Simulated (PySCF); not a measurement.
# CH5AlFN (SMILES C[NH][AlH][F]): levels of theory compared

Wanted: a comparison of 4 runs (PBE0/cc-pVDZ, PBE0/cc-pV(D+d)Z, PBE0/cc-pVTZ, PBE0/cc-pV(T+d)Z) of CH5AlFN. 

Program for the calculation: PySCF 2.14.0.

## Step 1: The molecule

The species is CH5AlFN (9 atoms), meant as a singlet with charge 0. As SMILES, `C[NH][AlH][F]`. Geometry: relaxed at PBE0-D4/def2-TZVP. This is one conformer, not always the lowest.

Bond lengths: C1–N2 1.448 Å, N2–Al3 1.758 Å, Al3–F4 1.652 Å, C1–H5 1.096 Å, C1–H6 1.093 Å, C1–H7 1.096 Å, N2–H8 1.009 Å, Al3–H9 1.571 Å. Some angles: C1–N2–Al3 127.2°, N2–Al3–F4 117.9°, C1–N2–H8 112.3°, Al3–N2–H8 120.5°, N2–C1–H5 112.3°, N2–C1–H6 110.0°, N2–C1–H7 112.3°, N2–Al3–H9 122.1°, F4–Al3–H9 120.1°, H5–C1–H6 107.1°.

## Step 2: A single-point energy at PBE0/cc-pVDZ (run 1)

File job.py:

```python
from pyscf import gto, dft

mol = gto.Mole()
mol.atom = '''
C     -0.942028     1.576976    -1.580000
N     -0.017952    -0.836015    -0.678979
Al     1.228889    -1.514993     2.324741
F      2.160146    -4.439912     2.889958
H     -2.943248     1.505167    -2.109690
H     -0.758536     3.002775    -0.095998
H      0.122265     2.264648    -3.218393
H     -0.153068    -2.203232    -2.000842
H      1.470774     0.557091     4.436699
'''
mol.basis = 'cc-pvdz'
mol.max_memory = 1860
mol.charge = 0
mol.unit = 'bohr'
mol.verbose = 3
mol.build()

ks = dft.RKS(mol, xc='pbe0')
ks.grids.level = 4
ks.conv_tol = 1e-10
ks.kernel()
if not ks.converged:
    ks = ks.newton().run(ks.mo_coeff, ks.mo_occ)

energy = ks.e_tot
print(f'total energy: {energy:.8f} hartree')
```

Launch:

```console
$ OMP_NUM_THREADS=1 python job.py
```

Standard output:

```text
converged SCF energy = -437.904529471355
total energy: -437.90452947 hartree
```

Wall time 9 s (1 thread of Intel Xeon Platinum 8488C (Sapphire Rapids), shared host); peak memory 0.42 GiB.

## Step 3: A single-point energy at PBE0/cc-pV(D+d)Z (run 2)

File input.py:

```python
from pyscf import gto, dft

molecule = gto.M(
    atom='''
C       -0.498500       0.834500      -0.836100
N       -0.009500      -0.442400      -0.359300
Al       0.650300      -0.801700       1.230200
F        1.143100      -2.349500       1.529300
H       -1.557500       0.796500      -1.116400
H       -0.401400       1.589000      -0.050800
H        0.064700       1.198400      -1.703100
H       -0.081000      -1.165900      -1.058800
H        0.778300       0.294800       2.347800
''',
    max_memory=1860,
    verbose=3,
    basis='cc-pv(d+d)z',
)

mf = dft.RKS(molecule, xc='pbe0')
mf.conv_tol = 1e-10
mf.grids.level = 4
mf.kernel()
if not mf.converged:
    mf = mf.newton().run(mf.mo_coeff, mf.mo_occ)

e_tot = mf.e_tot
print('Final energy', e_tot)
```

Launch:

```console
$ OMP_NUM_THREADS=1 python input.py
```

Standard output:

```text
converged SCF energy = -437.91668286705
Final energy -437.91668286704976
```

It took 10 s on 1 thread of Intel Xeon Platinum 8488C (Sapphire Rapids), shared host; peak memory 0.45 GiB.

## Step 4: A single-point energy at PBE0/cc-pVTZ (run 3)

File input.py:

```python
# C[NH][AlH][F]
from pyscf import gto, dft

system = gto.Mole()
system.atom = '''
C     -0.942028     1.576976    -1.580000
N     -0.017952    -0.836015    -0.678979
Al     1.228889    -1.514993     2.324741
F      2.160146    -4.439912     2.889958
H     -2.943248     1.505167    -2.109690
H     -0.758536     3.002775    -0.095998
H      0.122265     2.264648    -3.218393
H     -0.153068    -2.203232    -2.000842
H      1.470774     0.557091     4.436699
'''
system.max_memory = 1860
system.unit = 'bohr'
system.spin = 0
system.verbose = 4
system.basis = 'cc-pvtz'
system.build()

mf = dft.RKS(system)
mf.xc = 'pbe0'
mf.grids.level = 4
mf.conv_tol = 1e-10
mf.kernel()
if not mf.converged:
    mf = mf.newton().run(mf.mo_coeff, mf.mo_occ)

e_tot = mf.e_tot
print('E = %.10f Eh' % e_tot)
```

Launch:

```console
$ OMP_NUM_THREADS=1 python input.py
```

Standard output:

```text
PySCF version 2.14.0

[... 76 lines left out ...]
converged SCF energy = -437.993412879321
E = -437.9934128793 Eh
```

Wall time 30 s (1 thread of Intel Xeon Platinum 8488C (Sapphire Rapids), shared host); peak memory 1.7 GiB.

## Step 5: The energy at PBE0/cc-pV(T+d)Z (run 4)

File run.py:

```python
from pyscf import gto, dft

mol = gto.M(
    atom=[
    ('C', (-0.498500, 0.834500, -0.836100)),
    ('N', (-0.009500, -0.442400, -0.359300)),
    ('Al', (0.650300, -0.801700, 1.230200)),
    ('F', (1.143100, -2.349500, 1.529300)),
    ('H', (-1.557500, 0.796500, -1.116400)),
    ('H', (-0.401400, 1.589000, -0.050800)),
    ('H', (0.064700, 1.198400, -1.703100)),
    ('H', (-0.081000, -1.165900, -1.058800)),
    ('H', (0.778300, 0.294800, 2.347800)),
],
    max_memory=1860,
    basis='cc-pv(t+d)z',
    verbose=3,
)

ks = dft.RKS(mol)
ks.xc = 'pbe0'
ks.conv_tol = 1e-10
ks.grids.level = 4
ks.kernel()
if not ks.converged:
    ks = ks.newton().run(ks.mo_coeff, ks.mo_occ)

e_final = ks.e_tot
print(f'total energy: {e_final:.8f} hartree')
```

Launch:

```console
$ OMP_NUM_THREADS=1 python run.py
```

Standard output:

```text
converged SCF energy = -437.998355914009
total energy: -437.99835591 hartree
```

It took 34 s on 1 thread of Intel Xeon Platinum 8488C (Sapphire Rapids), shared host; peak memory 1.7 GiB.

## Step 6: The series

```
run             level  energy (Eh)  dipole moment (D)  HOMO energy (eV)  LUMO energy (eV)  wall time
  1      PBE0/cc-pVDZ  -437.904529               2.29             -6.92             -0.08        9 s
  2  PBE0/cc-pV(D+d)Z  -437.916683               2.26             -6.92             -0.06       10 s
  3      PBE0/cc-pVTZ  -437.993413               2.11             -7.01             -0.19       30 s
  4  PBE0/cc-pV(T+d)Z  -437.998356               2.11             -7.02             -0.19       34 s
```

Convergence of the total energy of singlet CH5AlFN with the basis set, against the last point:

```
  basis set  from the last (mEh)  wall time
    cc-pVDZ              +93.826        9 s
cc-pV(D+d)Z              +81.673       10 s
    cc-pVTZ               +4.943       30 s
cc-pV(T+d)Z               +0.000       34 s
```

Convergence of the dipole moment of singlet CH5AlFN with the basis set, against the last point:

```
  basis set  from the last (D)  wall time
    cc-pVDZ            +0.1736        9 s
cc-pV(D+d)Z            +0.1490       10 s
    cc-pVTZ            -0.0063       30 s
cc-pV(T+d)Z            +0.0000       34 s
```

## Step 7: Outcome

```
            quantity          value
 run 4: total energy  -437.99836 Eh
run 4: dipole moment         2.11 D
  run 4: HOMO energy       -7.02 eV
  run 4: LUMO energy       -0.19 eV
run 4: HOMO–LUMO gap        6.83 eV
```

What this shows: The dipole moment (its size) runs from 2.11 D (PBE0/cc-pVTZ) to 2.29 D (PBE0/cc-pVDZ). The HOMO–LUMO gap runs from 6.82 eV (PBE0/cc-pVTZ) to 6.86 eV (PBE0/cc-pV(D+d)Z). All runs together took 84 s, the longest 34 s.
